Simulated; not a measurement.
# RbBi3Sb: one candidate of a structure search, part 2 of 3

Where does this trial cell of RbBi3Sb go when cell and atoms are let free?

DFT PBE, scalar-relativistic, plane waves, PAW. The steps go on from the part before.

## 3. Coarse relaxation

Changes to input.yaml since step 2:

```diff
@@ -24 +24,6 @@
   eigenvalues: true
+relax:
+  adjacent_minimum: "off"
+  f_tol: 0.04
+  max_steps: 70
+  cell: { stress_tol: 0.4 }
```

The run is started by

```console
> dft run input.yaml --threads 1 --pin off --max-ram 2048MiB --backend cpu --events-out ev --progress --plain --runs-dir out
```

Standard output:

```text
Warning: RAYON_NUM_THREADS=1 ignored (pool sized by the plan → 1); use --threads N
Engine: dft, x86_64-unknown-linux-gnu
Pseudopotentials: kind: paw
Pseudopotential: Rb, paw, valence charge 9, recommended cutoff 420 eV (normal), Rb.paw
Pseudopotential: Sb, paw, valence charge 15, recommended cutoff 420 eV (normal), Sb.paw
Pseudopotential: Bi, paw, valence charge 15, recommended cutoff 420 eV (normal), Bi.paw
Functional definition: PBE
  parameter kappa = 0.804
  parameter beta = 0.06672455060314922
  exchange = pbe_x(kappa = kappa, mu = beta*pi^2/3)
  correlation = pbe_c(beta = beta)
Crystal: 5 atoms, lattice volume = 155.281 Å³
Basis set: ecut = 420 eV, 2969 PW (Γ), exchange–correlation on 72×72×72 points (8 copies of the dense FFT grid, shifted against one another)
Bands: 42, of which v1, the nominal top of the filled ones, is band 35 counted from 1 (34 counted from 0)
Symmetry: 48 space group operations
Space group: Pm-3m (ITA 221), of the structure as read, at distance tolerance 5.4e-5 Å
k-points: 10 of 64
Non-local potential: Rb, projectors of the file, l = 0: 3, l = 1: 2, l = 2: 2
Non-local potential: Sb, projectors of the file, l = 0: 2, l = 1: 2, l = 2: 2, l = 3: 2
Non-local potential: Bi, projectors of the file, l = 0: 2, l = 1: 2, l = 2: 2, l = 3: 2
PAW form: soft (Blöchl's): semilocal exchange-correlation on the pseudo side does not see the compensation charge
PAW one-centre angular grid: Rb, 110 points (default); XC on 64 Gauss nodes
PAW one-centre angular grid: Sb, 590 points (default); XC on 64 Gauss nodes
PAW one-centre angular grid: Bi, 590 points (default); XC on 64 Gauss nodes
Initial density: superposition of atomic densities (neutral atoms: chi_scale 0, normalization atom), corrected by the library's trained network
Initial wavefunctions: pseudopotential atomic-orbital guess
Functional: x = pbe(κ = 0.804, μ = 0.2195149727645171), c = pbe(β = 0.06672455060314922)
SCF iter   1: F=—  HF=-46932.369399 eV  |F-HF|=—  |Δ(HF+E_count)|=         —  Δρ=5.83e-3  dr2=1.83e-1  ethr=1.77e-3  ⟨swp⟩=8.4  Hψ=2044  notcnv=0
preconditioner: auto → Kerker (q_TF=auto, 2.383 Å⁻¹)  [metal: Δε(μ)=0.021 eV  Ē_g=8.981 eV  σ=0.100 eV  W_gap=0.12  n_scr=32 (ndim 8)  ℏωp=15.5 eV  f_vac=0.000  D(μ)=7.42/eV (n_scr^D=80)]
SCF iter   2: F=—  HF=-46932.342545 eV  |F-HF|=—  |Δ(HF+E_count)|=   2.69e-2  Δρ=2.64e-3  dr2=3.39e-2  ethr=2.66e-4  ⟨swp⟩=1.1  Hψ=503  notcnv=0
SCF iter   3: F=—  HF=-46932.335389 eV  |F-HF|=—  |Δ(HF+E_count)|=   7.16e-3  Δρ=7.77e-4  dr2=1.61e-3  ethr=4.92e-5  ⟨swp⟩=2.0  Hψ=477  notcnv=0
SCF iter   4: F=—  HF=-46932.334986 eV  |F-HF|=—  |Δ(HF+E_count)|=   4.03e-4  Δρ=1.52e-4  dr2=5.96e-5  ethr=2.34e-6  ⟨swp⟩=2.0  Hψ=506  notcnv=0
SCF iter   5: F=—  HF=-46932.334980 eV  |F-HF|=—  |Δ(HF+E_count)|=   5.45e-6  Δρ=4.58e-5  dr2=3.33e-6  ethr=8.63e-8  ⟨swp⟩=2.0  Hψ=693  notcnv=0
SCF iter   6: F=—  HF=-46932.334981 eV  |F-HF|=—  |Δ(HF+E_count)|=   5.44e-7  Δρ=1.24e-5  dr2=3.80e-7  ethr=4.82e-9  ⟨swp⟩=2.0  Hψ=692  notcnv=0
SCF iter   7: F=-46932.334981 eV  HF=-46932.334981 eV  |F-HF|=1.99e-8  |Δ(HF+E_count)|=   1.16e-7  Δρ=5.23e-6  dr2=8.67e-8  ethr=1.45e-10  ⟨swp⟩=11.3  Hψ=2044  notcnv=0
SCF 1 converged in 7 iterations: F = -46932.334981 eV  dr2 = 8.67e-8
relax step   1: F+E_penalty+E_count = -46932.33498077 eV  Δ(F+E_penalty+E_count) = +0.000e0 eV  max|allowed force component| = 1.178e-28 eV/Å  Δτ_max = 0.0000 Å  P = +14.702 GPa  Ω = 155.281 Å³  (7 SCF iters, dr2 threshold 1.00e-7 eV, accepted)
Crystal: 5 atoms, lattice volume = 179.116 Å³
Basis set: ecut = 420 eV, 3431 PW (Γ), exchange–correlation on 72×72×72 points (8 copies of the dense FFT grid, shifted against one another)
Initial density: handed on by an earlier stage of this run
Initial wavefunctions: those handed on with the density
iter 1 solved again at ethr=1.76e-4 eV; its pass at ethr=3.10e-3 eV (dr2=1.21e-1 eV) is discarded
SCF iter   1: F=—  HF=-46933.849815 eV  |F-HF|=—  |Δ(HF+E_count)|=         —  Δρ=3.61e-3  dr2=1.17e-1  ethr=1.76e-4  ⟨swp⟩=1.0  Hψ=2447  notcnv=0
preconditioner: auto → Kerker (q_TF=auto, 2.327 Å⁻¹)  [metal: Δε(μ)=0.080 eV  Ē_g=8.473 eV  σ=0.100 eV  W_gap=0.42  n_scr=32 (ndim 8)  ℏωp=14.4 eV  f_vac=0.002  D(μ)=7.30/eV (n_scr^D=56)]
SCF iter   2: F=—  HF=-46933.836180 eV  |F-HF|=—  |Δ(HF+E_count)|=   1.36e-2  Δρ=1.55e-3  dr2=1.45e-2  ethr=1.69e-4  ⟨swp⟩=1.0  Hψ=420  notcnv=0
SCF iter   3: F=—  HF=-46933.834736 eV  |F-HF|=—  |Δ(HF+E_count)|=   1.44e-3  Δρ=6.22e-4  dr2=1.45e-3  ethr=2.10e-5  ⟨swp⟩=1.0  Hψ=420  notcnv=0
SCF iter   4: F=—  HF=-46933.835003 eV  |F-HF|=—  |Δ(HF+E_count)|=   2.67e-4  Δρ=2.34e-4  dr2=2.16e-4  ethr=2.10e-6  ⟨swp⟩=1.8  Hψ=446  notcnv=0
SCF iter   5: F=—  HF=-46933.835328 eV  |F-HF|=—  |Δ(HF+E_count)|=   3.25e-4  Δρ=6.88e-5  dr2=1.38e-5  ethr=3.13e-7  ⟨swp⟩=2.0  Hψ=758  notcnv=0
SCF iter   6: F=—  HF=-46933.835336 eV  |F-HF|=—  |Δ(HF+E_count)|=   7.66e-6  Δρ=2.26e-5  dr2=1.49e-6  ethr=2.00e-8  ⟨swp⟩=2.0  Hψ=763  notcnv=0
SCF iter   7: F=-46933.835337 eV  HF=-46933.835337 eV  |F-HF|=1.06e-8  |Δ(HF+E_count)|=   7.92e-7  Δρ=6.76e-6  dr2=1.39e-7  ethr=7.25e-10  ⟨swp⟩=7.5  Hψ=1904  notcnv=0
SCF 2 converged in 7 iterations: F = -46933.835337 eV  dr2 = 1.39e-7
relax step   2: F+E_penalty+E_count = -46933.83533671 eV  Δ(F+E_penalty+E_count) = -1.500e0 eV  max|allowed force component| = 2.738e-29 eV/Å  Δτ_max = 0.0000 Å  P = +6.419 GPa  Ω = 179.116 Å³  energy of the carried Pulay correction = -4.074e-3 eV  (7 SCF iters, dr2 threshold 5.00e-7 eV, accepted)
Crystal: 5 atoms, lattice volume = 203.194 Å³
Basis set: ecut = 420 eV, 3911 PW (Γ), exchange–correlation on 72×72×72 points (8 copies of the dense FFT grid, shifted against one another)
iter 1 solved again at ethr=3.75e-4 eV; its pass at ethr=3.10e-3 eV (dr2=2.59e-1 eV) is discarded
SCF iter   1: F=—  HF=-46934.452710 eV  |F-HF|=—  |Δ(HF+E_count)|=         —  Δρ=4.51e-3  dr2=2.50e-1  ethr=3.75e-4  ⟨swp⟩=1.2  Hψ=2401  notcnv=0
preconditioner: auto → Kerker (q_TF=auto, 2.279 Å⁻¹)  [metal: Δε(μ)=0.076 eV  Ē_g=8.040 eV  σ=0.100 eV  W_gap=0.36  n_scr=32 (ndim 8)  ℏωp=13.5 eV  f_vac=0.006  D(μ)=6.90/eV (n_scr^D=56)]
SCF iter   2: F=—  HF=-46934.424848 eV  |F-HF|=—  |Δ(HF+E_count)|=   2.79e-2  Δρ=1.54e-3  dr2=2.67e-2  ethr=3.62e-4  ⟨swp⟩=1.0  Hψ=420  notcnv=0
SCF iter   3: F=—  HF=-46934.421388 eV  |F-HF|=—  |Δ(HF+E_count)|=   3.46e-3  Δρ=6.52e-4  dr2=3.25e-3  ethr=3.87e-5  ⟨swp⟩=1.0  Hψ=420  notcnv=0
SCF iter   4: F=—  HF=-46934.421032 eV  |F-HF|=—  |Δ(HF+E_count)|=   3.55e-4  Δρ=2.88e-4  dr2=3.93e-4  ethr=4.71e-6  ⟨swp⟩=1.9  Hψ=465  notcnv=0
SCF iter   5: F=—  HF=-46934.421237 eV  |F-HF|=—  |Δ(HF+E_count)|=   2.05e-4  Δρ=1.06e-4  dr2=2.95e-5  ethr=5.70e-7  ⟨swp⟩=2.0  Hψ=765  notcnv=0
SCF iter   6: F=—  HF=-46934.421261 eV  |F-HF|=—  |Δ(HF+E_count)|=   2.33e-5  Δρ=3.01e-5  dr2=4.00e-6  ethr=4.28e-8  ⟨swp⟩=2.0  Hψ=493  notcnv=0
SCF iter   7: F=-46934.421264 eV  HF=-46934.421263 eV  |F-HF|=3.05e-7  |Δ(HF+E_count)|=   2.67e-6  Δρ=1.18e-5  dr2=4.18e-7  ethr=7.25e-10  ⟨swp⟩=6.7  Hψ=2170  notcnv=0
SCF 3 converged in 7 iterations: F = -46934.421264 eV  dr2 = 4.18e-7
relax step   3: F+E_penalty+E_count = -46934.42126367 eV  Δ(F+E_penalty+E_count) = -5.859e-1 eV  max|allowed force component| = 3.077e-29 eV/Å  Δτ_max = 0.0000 Å  P = +1.845 GPa  Ω = 203.194 Å³  energy of the carried Pulay correction = -7.644e-3 eV  (7 SCF iters, dr2 threshold 5.00e-7 eV, accepted)
Crystal: 5 atoms, lattice volume = 214.821 Å³
Basis set: ecut = 420 eV, 4169 PW (Γ), exchange–correlation on 72×72×72 points (8 copies of the dense FFT grid, shifted against one another)
iter 1 solved again at ethr=8.66e-5 eV; its pass at ethr=3.10e-3 eV (dr2=5.98e-2 eV) is discarded
SCF iter   1: F=—  HF=-46934.504306 eV  |F-HF|=—  |Δ(HF+E_count)|=         —  Δρ=2.09e-3  dr2=5.90e-2  ethr=8.66e-5  ⟨swp⟩=2.0  Hψ=2063  notcnv=0
preconditioner: auto → Kerker (q_TF=auto, 2.258 Å⁻¹)  [metal: Δε(μ)=0.051 eV  Ē_g=7.906 eV  σ=0.100 eV  W_gap=0.27  n_scr=32 (ndim 8)  ℏωp=13.2 eV  f_vac=0.007  D(μ)=6.18/eV (n_scr^D=32)]
SCF iter   2: F=—  HF=-46934.497931 eV  |F-HF|=—  |Δ(HF+E_count)|=   6.37e-3  Δρ=7.22e-4  dr2=6.91e-3  ethr=8.56e-5  ⟨swp⟩=1.0  Hψ=420  notcnv=0
SCF iter   3: F=—  HF=-46934.497084 eV  |F-HF|=—  |Δ(HF+E_count)|=   8.47e-4  Δρ=2.88e-4  dr2=6.71e-4  ethr=1.00e-5  ⟨swp⟩=1.1  Hψ=426  notcnv=0
SCF iter   4: F=—  HF=-46934.496990 eV  |F-HF|=—  |Δ(HF+E_count)|=   9.46e-5  Δρ=1.02e-4  dr2=5.17e-5  ethr=9.72e-7  ⟨swp⟩=2.0  Hψ=510  notcnv=0
SCF iter   5: F=—  HF=-46934.497031 eV  |F-HF|=—  |Δ(HF+E_count)|=   4.10e-5  Δρ=3.83e-5  dr2=5.62e-6  ethr=7.49e-8  ⟨swp⟩=2.0  Hψ=765  notcnv=0
SCF iter   6: F=—  HF=-46934.497035 eV  |F-HF|=—  |Δ(HF+E_count)|=   3.66e-6  Δρ=1.18e-5  dr2=6.05e-7  ethr=8.15e-9  ⟨swp⟩=2.0  Hψ=488  notcnv=0
SCF iter   7: F=-46934.497035 eV  HF=-46934.497035 eV  |F-HF|=6.55e-8  |Δ(HF+E_count)|=   4.22e-7  Δρ=5.00e-6  dr2=8.90e-8  ethr=7.25e-10  ⟨swp⟩=7.4  Hψ=1690  notcnv=0
SCF 4 converged in 7 iterations: F = -46934.497035 eV  dr2 = 8.90e-8
relax step   4: F+E_penalty+E_count = -46934.49703509 eV  Δ(F+E_penalty+E_count) = -7.577e-2 eV  max|allowed force component| = 3.805e-29 eV/Å  Δτ_max = 0.0000 Å  P = +0.338 GPa  Ω = 214.821 Å³  energy of the carried Pulay correction = -9.205e-3 eV  (7 SCF iters, dr2 threshold 5.00e-7 eV, accepted)
Basis set: ecut = 420 eV, 4169 PW (Γ), exchange–correlation on 90×90×90 points (8 copies of the dense FFT grid, shifted against one another)
Initial wavefunctions: pseudopotential atomic-orbital guess (no wavefunctions were taken with the density)
iter 1 solved again at ethr=1.39e-6 eV; its pass at ethr=3.10e-3 eV (dr2=9.61e-4 eV) is discarded
SCF iter   1: F=—  HF=-46934.485730 eV  |F-HF|=—  |Δ(HF+E_count)|=         —  Δρ=1.63e-3  dr2=2.17e-4  ethr=1.39e-6  ⟨swp⟩=2.9  Hψ=2855  notcnv=0
preconditioner: auto → Kerker (q_TF=auto, 2.258 Å⁻¹)  [metal: Δε(μ)=0.029 eV  Ē_g=7.919 eV  σ=0.100 eV  W_gap=0.16  n_scr=32 (ndim 8)  ℏωp=13.2 eV  f_vac=0.005  D(μ)=6.18/eV (n_scr^D=32)]
SCF iter   2: F=—  HF=-46934.518990 eV  |F-HF|=—  |Δ(HF+E_count)|=   3.33e-2  Δρ=8.26e-4  dr2=4.62e-5  ethr=3.15e-7  ⟨swp⟩=2.8  Hψ=778  notcnv=0
SCF iter   3: F=—  HF=-46934.530359 eV  |F-HF|=—  |Δ(HF+E_count)|=   1.14e-2  Δρ=9.22e-5  dr2=1.23e-6  ethr=6.69e-8  ⟨swp⟩=2.2  Hψ=595  notcnv=0
SCF iter   4: F=—  HF=-46934.530484 eV  |F-HF|=—  |Δ(HF+E_count)|=   1.25e-4  Δρ=8.87e-6  dr2=1.14e-7  ethr=1.78e-9  ⟨swp⟩=2.0  Hψ=552  notcnv=0
SCF iter   5: F=—  HF=-46934.530485 eV  |F-HF|=—  |Δ(HF+E_count)|=   7.91e-7  Δρ=2.69e-6  dr2=3.86e-8  ethr=1.65e-10  ⟨swp⟩=2.0  Hψ=523  notcnv=0
SCF iter   6: F=—  HF=-46934.530485 eV  |F-HF|=—  |Δ(HF+E_count)|=   2.75e-8  Δρ=1.06e-6  dr2=4.36e-9  ethr=5.60e-11  ⟨swp⟩=2.0  Hψ=524  notcnv=0
SCF iter   7: F=-46934.530485 eV  HF=-46934.530485 eV  |F-HF|=1.02e-10  |Δ(HF+E_count)|=   3.35e-9  Δρ=3.02e-7  dr2=2.08e-10  ethr=4.64e-12  ⟨swp⟩=6.9  Hψ=1702  notcnv=0
SCF 5 converged in 7 iterations: F = -46934.530485 eV  dr2 = 2.08e-10
relax step   5: F+E_penalty+E_count = -46934.53048520 eV  Δ(F+E_penalty+E_count) = -3.345e-2 eV  max|allowed force component| = 1.404e-29 eV/Å  Δτ_max = 0.0000 Å  P = +0.700 GPa  Ω = 214.821 Å³  stress off target by 7.00e-1 GPa  SCF on the basis re-selected at this cell (its energy is not comparable with the rows above)  (7 SCF iters)
basis re-selected at this cell: Δ(F+E_penalty+E_count) = -3.345e-2 eV, ΔP = +0.362 GPa vs the last step (what re-selecting the basis moved, of the pressure what is left beyond the Pulay correction that the steps carried, after the strain that the cell walked since its last selection, with what the two solves' SCF thresholds leave and, on support functions, any second-order correction that the steps lacked; it is no measure of the basis error at this ecutwfc). The dense FFT grid was sized anew with the basis: this SCF ran on 45×45×45 points, the steps before it on 36×36×36, so part of this shift can come from that change (see relax.cell in the input reference). This SCF's stress stands 7.00e-1 GPa from its target on what of the cell is left free (relax.cell.stress_tol is 4.00e-1 GPa) and its largest allowed force component is 1.40e-29 eV/Å (relax.f_tol is 4.00e-2 eV/Å): not within both, so this SCF does not close the relaxation
Crystal: 5 atoms, lattice volume = 221.736 Å³
Basis set: ecut = 420 eV, 4385 PW (Γ), exchange–correlation on 90×90×90 points (8 copies of the dense FFT grid, shifted against one another)
iter 1 solved again at ethr=2.90e-5 eV; its pass at ethr=3.10e-3 eV (dr2=2.00e-2 eV) is discarded
SCF iter   1: F=—  HF=-46934.549254 eV  |F-HF|=—  |Δ(HF+E_count)|=         —  Δρ=1.19e-3  dr2=2.00e-2  ethr=2.90e-5  ⟨swp⟩=2.0  Hψ=2048  notcnv=0
preconditioner: auto → Kerker (q_TF=auto, 2.246 Å⁻¹)  [metal: Δε(μ)=0.039 eV  Ē_g=7.833 eV  σ=0.100 eV  W_gap=0.22  n_scr=32 (ndim 8)  ℏωp=13.0 eV  f_vac=0.008  D(μ)=6.41/eV (n_scr^D=32)]
SCF iter   2: F=—  HF=-46934.547108 eV  |F-HF|=—  |Δ(HF+E_count)|=   2.15e-3  Δρ=3.76e-4  dr2=2.03e-3  ethr=2.89e-5  ⟨swp⟩=1.0  Hψ=420  notcnv=0
SCF iter   3: F=—  HF=-46934.546858 eV  |F-HF|=—  |Δ(HF+E_count)|=   2.50e-4  Δρ=1.59e-4  dr2=2.08e-4  ethr=2.94e-6  ⟨swp⟩=1.2  Hψ=422  notcnv=0
SCF iter   4: F=—  HF=-46934.546775 eV  |F-HF|=—  |Δ(HF+E_count)|=   8.30e-5  Δρ=5.48e-5  dr2=1.51e-5  ethr=3.01e-7  ⟨swp⟩=1.9  Hψ=486  notcnv=0
SCF iter   5: F=—  HF=-46934.546776 eV  |F-HF|=—  |Δ(HF+E_count)|=   9.73e-7  Δρ=2.00e-5  dr2=1.51e-6  ethr=2.19e-8  ⟨swp⟩=2.1  Hψ=765  notcnv=0
SCF iter   6: F=-46934.546777 eV  HF=-46934.546777 eV  |F-HF|=1.05e-7  |Δ(HF+E_count)|=   9.57e-7  Δρ=6.03e-6  dr2=1.79e-7  ethr=7.25e-10  ⟨swp⟩=7.8  Hψ=1855  notcnv=0
SCF 6 converged in 6 iterations: F = -46934.546777 eV  dr2 = 1.79e-7
relax step   6: F+E_penalty+E_count = -46934.54677741 eV  Δ(F+E_penalty+E_count) = -1.629e-2 eV  max|allowed force component| = 1.719e-28 eV/Å  Δτ_max = 0.0000 Å  P = +0.112 GPa  Ω = 221.736 Å³  energy of the carried Pulay correction = -8.023e-4 eV  (6 SCF iters, dr2 threshold 5.00e-7 eV, accepted)
iter 1 solved again at ethr=1.04e-6 eV; its pass at ethr=3.10e-3 eV (dr2=7.17e-4 eV) is discarded
SCF iter   1: F=—  HF=-46934.546670 eV  |F-HF|=—  |Δ(HF+E_count)|=         —  Δρ=1.40e-4  dr2=1.43e-6  ethr=1.04e-6  ⟨swp⟩=3.2  Hψ=2923  notcnv=0
eigensolver tolerance schedule: the retry pair's looser diagonalisation over-reported the residual by 501.63 of it (diagonalisation noise at 0.20 of the residual, at the tolerance the schedule requests for it); recorded, not acted on — ethr = c·dr2/N_el stays at c = 1.0e-1
preconditioner: auto → Kerker (q_TF=auto, 2.246 Å⁻¹)  [metal: Δε(μ)=0.028 eV  Ē_g=7.840 eV  σ=0.100 eV  W_gap=0.15  n_scr=32 (ndim 8)  ℏωp=13.0 eV  f_vac=0.007  D(μ)=6.47/eV (n_scr^D=32)]
SCF iter   2: F=—  HF=-46934.547255 eV  |F-HF|=—  |Δ(HF+E_count)|=   5.86e-4  Δρ=7.05e-5  dr2=3.84e-7  ethr=2.07e-9  ⟨swp⟩=2.7  Hψ=908  notcnv=0
SCF iter   3: F=—  HF=-46934.547478 eV  |F-HF|=—  |Δ(HF+E_count)|=   2.22e-4  Δρ=8.67e-6  dr2=5.94e-8  ethr=5.56e-10  ⟨swp⟩=2.0  Hψ=485  notcnv=0
SCF iter   4: F=—  HF=-46934.547480 eV  |F-HF|=—  |Δ(HF+E_count)|=   2.82e-6  Δρ=2.05e-6  dr2=1.86e-8  ethr=8.60e-11  ⟨swp⟩=2.1  Hψ=525  notcnv=0
SCF iter   5: F=-46934.547480 eV  HF=-46934.547480 eV  |F-HF|=7.20e-10  |Δ(HF+E_count)|=   7.31e-8  Δρ=5.98e-7  dr2=1.54e-9  ethr=4.64e-12  ⟨swp⟩=6.8  Hψ=1969  notcnv=0
SCF 7 converged in 5 iterations: F = -46934.547480 eV  dr2 = 1.54e-9
relax step   7: F+E_penalty+E_count = -46934.54748043 eV  Δ(F+E_penalty+E_count) = -7.030e-4 eV  max|allowed force component| = 2.236e-28 eV/Å  Δτ_max = 0.0000 Å  P = +0.108 GPa  Ω = 221.736 Å³  stress off target by 1.08e-1 GPa  SCF on the basis re-selected at this cell (its energy is not comparable with the rows above)  (5 SCF iters)
basis re-selected at this cell: Δ(F+E_penalty+E_count) = -7.030e-4 eV, ΔP = -0.004 GPa vs the last step (what re-selecting the basis moved, of the pressure what is left beyond the Pulay correction that the steps carried, after the strain that the cell walked since its last selection, with what the two solves' SCF thresholds leave and, on support functions, any second-order correction that the steps lacked; it is no measure of the basis error at this ecutwfc). This SCF's stress stands 1.08e-1 GPa from its target on what of the cell is left free (relax.cell.stress_tol is 4.00e-1 GPa) and its largest allowed force component is 2.24e-28 eV/Å (relax.f_tol is 4.00e-2 eV/Å): within both
SCF converged after 5 iterations
Free energy (F): -46934.547480 eV
Harris-Foulkes:  -46934.547480 eV  (|F-HF|=7.20e-10)
Internal energy: -46934.515150 eV  (E = F + TS)
E sigma→0 (E₀):  -46934.531315 eV
Entropy (-TS):   -0.032330 eV (-6.466 meV/atom)
Fermi energy:    5.755690 eV
--- Per-component energies (eV) ---
  E_band       = -792.891777
  E_kinetic    = 1301.371925
  E_local      = -7774.989680  (includes V_loc(G=0)·N_el)
  E_nonlocal   = 2212.460682
  E_hartree    = 2755.834356
  E_xc         = -716.973884
  E_vxc        = -657.787114  (∫ρ·V_xc dr)
  E_paw        = -39180.382032  (= ΣΔE_a)
  E_vpaw       = -1385.615640  (= ΣTr[D̂ρ^β])
  E_aug_tail   = -0.001312  (compensation charges beyond the density's cutoff)
  E_ewald      = -5531.835205
  E_smearing   = -0.032330  (= −TS)
  E_closure    = -0.000000  (closes the sum)
  Σ components = -46934.547480   (vs F -46934.547480, Δ=0.00e0)
--- Forces (eV/Å), atoms counted from 1 ---
  atom   1  Rb    -0.00000000    -0.00000000    -0.00000000
  atom   2  Sb    -0.00000000     0.00000000     0.00000000
  atom   3  Bi    -0.00000000     0.00000000     0.00000000
  atom   4  Bi    -0.00000000     0.00000000     0.00000000
  atom   5  Bi    -0.00000000    -0.00000000    -0.00000000
  max |Σ_I F_I| component: 5.65e-28 eV/Å
--- Stress (GPa, compression-positive) ---
        0.107593       0.000000      -0.000000
        0.000000       0.107593      -0.000000
       -0.000000      -0.000000       0.107593
  P = ⅓ Tr σ = 0.1076 GPa (1.076 kbar)
--- Band table (eV; the first three rows and the last of 10) ---
  k-point 0: bands = ["-23.5601", "-23.5601", "-23.5586", "-23.5586", "-23.5586", "-21.2135", "-17.0208", "-17.0208", "-16.9943", "-16.9943", "-16.9943", "-16.9774", "-16.9679", "-16.9679", "-16.9679", "-16.9629", "-16.9629", "-16.9572", "-16.9572", "-16.9572", "-16.9507", "-5.7511", "-5.7511", "-5.7511", "-5.0184", "-4.3111", "-4.3111", "-2.5724", "3.9030", "3.9030", "3.9030", "5.9589", "5.9589", "5.9589", "6.3828", "6.3828", "6.3828", "7.7405", "7.7405", "7.7405", "9.3030", "9.3030"]
  k-point 1: bands = ["-23.5601", "-23.5601", "-23.5586", "-23.5585", "-23.5585", "-21.2077", "-17.0266", "-17.0208", "-16.9942", "-16.9905", "-16.9905", "-16.9858", "-16.9718", "-16.9718", "-16.9679", "-16.9629", "-16.9614", "-16.9573", "-16.9572", "-16.9572", "-16.9523", "-6.1318", "-5.7455", "-5.7455", "-4.8208", "-4.3065", "-3.8683", "-2.6126", "4.0598", "4.0598", "4.1460", "5.5461", "5.5461", "5.6859", "5.7349", "6.3479", "6.3479", "6.4289", "7.4152", "7.4152", "9.4276", "10.3667"]
  k-point 2: bands = ["-23.5601", "-23.5601", "-23.5586", "-23.5586", "-23.5586", "-21.2018", "-17.0349", "-17.0208", "-16.9941", "-16.9918", "-16.9814", "-16.9814", "-16.9812", "-16.9812", "-16.9679", "-16.9628", "-16.9589", "-16.9574", "-16.9573", "-16.9573", "-16.9547", "-6.3594", "-5.7399", "-5.7399", "-4.7492", "-4.3018", "-3.4502", "-2.6225", "4.3291", "4.3291", "4.5499", "5.0334", "5.0334", "5.2066", "5.2952", "5.4643", "6.4400", "6.4400", "7.1041", "7.1041", "9.5889", "11.4721"]
  k-point 9: bands = ["-23.5601", "-23.5601", "-23.5585", "-23.5585", "-23.5585", "-21.1782", "-17.0367", "-17.0367", "-17.0367", "-16.9825", "-16.9825", "-16.9825", "-16.9815", "-16.9815", "-16.9815", "-16.9619", "-16.9556", "-16.9556", "-16.9556", "-16.9553", "-16.9553", "-6.3255", "-6.3255", "-6.3255", "-3.3564", "-3.3564", "-3.3564", "-2.6870", "3.0551", "3.0551", "3.0551", "3.4255", "5.4045", "5.4045", "6.7342", "6.7342", "6.7342", "7.2568", "7.2568", "7.2568", "10.7822", "10.7822"]
--- Relaxed structure (5 steps of the walk, 5 accepted, 2 SCFs on fresh bases) ---
  F+E_penalty+E_count = -46934.54748043 eV   max|allowed force component| = 2.236e-28 eV/Å   (the final SCF, on the basis selected at the relaxed cell)
  cell:  # Å, volume = 221.7357 Å³
    - [6.0526449683101635, 2.314125198802788e-33, -1.2839532962581571e-33]
    - [-2.8216879862298407e-33, 6.0526449683101635, 1.2839532962581572e-34]
    - [-7.703719777548943e-34, 0.0, 6.0526449683101635]
  atoms:
    - { symbol: Rb, position: [0.5000000000000001, 0.5000000000000001, 0.5000000000000001] }
    - { symbol: Sb, position: [-9.054969008610239e-35, -6.158573314994394e-37, -1.8102473079939813e-36] }
    - { symbol: Bi, position: [6.494495496834949e-36, 0.5000000000000001, 0.5000000000000001] }
    - { symbol: Bi, position: [0.5000000000000001, 8.771301389381621e-37, 0.5000000000000001] }
    - { symbol: Bi, position: [0.5000000000000001, 0.5000000000000001, 4.161702573962753e-36] }
```

Wall time 20 s (1 thread of Intel Xeon 6975P-C (Granite Rapids), shared host); peak memory 0.54 GiB.

The steps of the relaxation:

```
step  energy from step 1 (eV/cell)  largest force component (eV/Å)  pressure (GPa)  volume (Å³)
   1                        0.0000                          0.0000           14.70       155.28
   2                       -1.5004                          0.0000            6.42       179.12
   3                       -2.0863                          0.0000            1.84       203.19
   4                       -2.1621                          0.0000            0.34       214.82
   5                       -2.1955                          0.0000            0.70       214.82
   6                       -2.2118                          0.0000            0.11       221.74
   7                       -2.2125                          0.0000            0.11       221.74
```

Step 1 is the start. Steps 5, 7 each repeat the geometry before them on a plane-wave basis chosen anew, so the energy can jump there without any move.

|  | before | after | change |
| --- | --- | --- | --- |
| a (Å) | 5.375 | 6.053 | +12.6 % |
| b (Å) | 5.375 | 6.053 | +12.6 % |
| c (Å) | 5.375 | 6.053 | +12.6 % |
| volume (Å³/atom) | 31.06 | 44.35 | +42.8 % |
| shortest distance (Å) | 2.687 | 3.026 | +12.6 % |
| space group (0.01 Å) | Pm-3m | Pm-3m | same |

Forces and stress were held to the start's 48 operations: a distortion of lower symmetry was not tested.

(Continued in part 3 of 3.)
